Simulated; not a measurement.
**CH2BF3O (SMILES OC(F)B(F)F): wB97X/def2-SVP**

Aim: the vertical singlet–triplet gap of CH2BF3O at wB97X/def2-SVP, from 2 runs. 

The results are computed with an electronic-structure code.

97 further runs of the same task are left out: 97 set aside as unsound or not needed. Runs told in other sessions of the task aren't counted.

### Step 1. The system as given

CH2BF3O has 8 atoms, charge 0, and is taken as a singlet. As SMILES, `OC(F)B(F)F`. The shape is that of a PBE0-D4/def2-TZVP optimisation. This is one conformer, not always the lowest.

Bond lengths: O1–C2 1.380 Å, C2–F3 1.386 Å, C2–B4 1.595 Å, B4–F5 1.314 Å, B4–F6 1.309 Å, O1–H7 0.962 Å, C2–H8 1.100 Å. Angles: O1–C2–F3 110.6°, O1–C2–B4 107.3°, F3–C2–B4 110.4°, C2–B4–F5 119.4°, C2–B4–F6 122.0°, F5–B4–F6 118.6°, O1–C2–H8 111.6°, F3–C2–H8 105.5°, B4–C2–H8 111.5°, C2–O1–H7 109.7°.

### Step 2. The energy at wB97X/def2-SVP

File molecule.yaml:

```yaml
crystal:
  periodic: [false, false, false]
  atoms:
    - {symbol: O, position_ang: [-0.197300, -1.323900, 0.466200]}
    - {symbol: C, position_ang: [0.446500, -0.164100, 0.086400]}
    - {symbol: F, position_ang: [1.166700, 0.362800, 1.146700]}
    - {symbol: B, position_ang: [-0.673500, 0.866000, -0.392200]}
    - {symbol: F, position_ang: [-1.258000, 0.689100, -1.556000]}
    - {symbol: F, position_ang: [-1.023000, 1.898300, 0.333000]}
    - {symbol: H, position_ang: [0.445400, -2.033100, 0.566400]}
    - {symbol: H, position_ang: [1.185400, -0.352200, -0.706200]}
basis:
  gaussian: {orbitals: def2-SVP}
hamiltonian: {xc: {name: wB97X}}
accuracy: high
output: {orbitals: {seedname: orbitals}}
```

Launch:

```bash
$ dft run molecule.yaml --threads 1 --pin off --max-ram 3480MiB --events-out events.jsonl --progress --plain --runs-dir runs
```

Output:

```text
Warning: RAYON_NUM_THREADS=1 ignored (pool sized by the plan → 1); use --threads N
Functional definition: wB97X
  name "wB97X"
  parameter omega = 0.3/bohr
  parameter cx = 0.157706
  parameter cx1 = 0.726479
  parameter cx2 = 1.04760
  parameter cx3 = -5.70635
  parameter cx4 = 13.2794
  parameter css1 = -4.33879
  parameter css2 = 18.2308
  parameter css3 = -31.7430
  parameter css4 = 17.2901
  parameter cos1 = 2.37031
  parameter cos2 = -11.3995
  parameter cos3 = 6.58405
  parameter cos4 = -3.78132
  exchange = spin_sum(e_x_unif_sr(omega)*poly(b97_u_x, 1 - cx, cx1, cx2, cx3, cx4)) + cx*exact_x_sr(omega)
      + exact_x_lr(omega)
  correlation = spin_sum(e_c_pw_same_spin*poly(b97_u_same, 1, css1, css2, css3, css4))
      + integral(e_c_pw_opposite_spin*poly(b97_u_opposite, 1, cos1, cos2, cos3, cos4))
2125 factors; integrals over basis functions are off by at most 8.8e-9 eV
334 factors; integrals over basis functions are off by at most 2.3e-9 eV
mean field evaluation 1: about -11930.3449 eV, gradient 5.0e1 eV
mean field evaluation 2: about -11930.7865 eV, gradient 5.1e1 eV
mean field evaluation 4: about -11934.5019 eV, gradient 9.5e-1 eV
mean field evaluation 8: about -11934.6561 eV, gradient 1.1e-1 eV
mean field evaluation 16: about -11934.6562 eV, gradient 2.8e-5 eV
mean field -11934.65617186 eV, -438.5905247155 hartree, gradient 3.6e-8 eV, S^2 0.000000; 0 other end points of the search recorded, 0 dependent functions left out
reference -11934.65616925 eV, -438.5905246196 hartree; 24, 24 occupied and 70, 70 virtual orbitals, 2125 factors
Total energy: -11934.65616925 eV, -438.5905246196 hartree
```

Wall time 28 s (1 thread of Arm Neoverse V2, shared host); peak memory 0.53 GiB.

### Step 3. The triplet

File input.yaml:

```yaml
crystal:
  periodic: [false, false, false]
  atoms:
    - {symbol: O, position_ang: [-0.197300, -1.323900, 0.466200]}
    - {symbol: C, position_ang: [0.446500, -0.164100, 0.086400]}
    - {symbol: F, position_ang: [1.166700, 0.362800, 1.146700]}
    - {symbol: B, position_ang: [-0.673500, 0.866000, -0.392200]}
    - {symbol: F, position_ang: [-1.258000, 0.689100, -1.556000]}
    - {symbol: F, position_ang: [-1.023000, 1.898300, 0.333000]}
    - {symbol: H, position_ang: [0.445400, -2.033100, 0.566400]}
    - {symbol: H, position_ang: [1.185400, -0.352200, -0.706200]}
basis:
  gaussian: {orbitals: def2-SVP}
magnetization: {spin_polarized: true, initial_magnetization: 2}
hamiltonian: {xc: {name: wB97X}}
accuracy: high
output: {orbitals: {seedname: orbitals}}
```

Launch:

```bash
$ dft run input.yaml --threads 1 --pin off --max-ram 3480MiB --events-out events.jsonl --progress --plain --runs-dir runs
```

Output:

```text
Warning: RAYON_NUM_THREADS=1 ignored (pool sized by the plan → 1); use --threads N
[... 17 set-up lines as earlier in the session ...]
      + exact_x_lr(omega)
[... 1 set-up line as earlier in the session ...]
      + integral(e_c_pw_opposite_spin*poly(b97_u_opposite, 1, cos1, cos2, cos3, cos4))
2125 factors; integrals over basis functions are off by at most 8.8e-9 eV
334 factors; integrals over basis functions are off by at most 2.3e-9 eV
mean field evaluation 1: about -11923.0159 eV, gradient 3.4e1 eV
mean field evaluation 2: about -11922.7175 eV, gradient 3.8e1 eV
mean field evaluation 4: about -11927.2028 eV, gradient 2.2e0 eV
mean field evaluation 8: about -11927.4189 eV, gradient 4.9e-1 eV
mean field evaluation 16: about -11927.4401 eV, gradient 4.2e-2 eV
mean field evaluation 32: about -11927.4404 eV, gradient 4.9e-5 eV
mean field -11927.44039507 eV, -438.3253498093 hartree, gradient 4.6e-8 eV, S^2 2.004116; 2 other end points of the search recorded, 0 dependent functions left out
reference -11927.44039346 eV, -438.3253497502 hartree; 25, 23 occupied and 69, 71 virtual orbitals, 2125 factors
Total energy: -11927.44039346 eV, -438.3253497502 hartree
```

It took 94 s on 1 thread of Arm Neoverse V2, shared host; peak memory 0.88 GiB.

### Step 4. What came out

At wB97X/def2-SVP:

| quantity | value |
| --- | --- |
| singlet: total energy | -438.59052 Eh |
| singlet: HOMO energy | -11.55 eV |
| singlet: LUMO energy | 2.18 eV |
| singlet: HOMO–LUMO gap | 13.72 eV |
| triplet: total energy | -438.32535 Eh |
| triplet: HOMO energy (highest over α and β) | -4.74 eV |
| triplet: ⟨S²⟩ | 2.004 |
| vertical energy of the triplet above the singlet | 7.216 eV |

What this shows: At this shape the triplet lies 7.22 eV (166 kcal/mol) above the singlet.
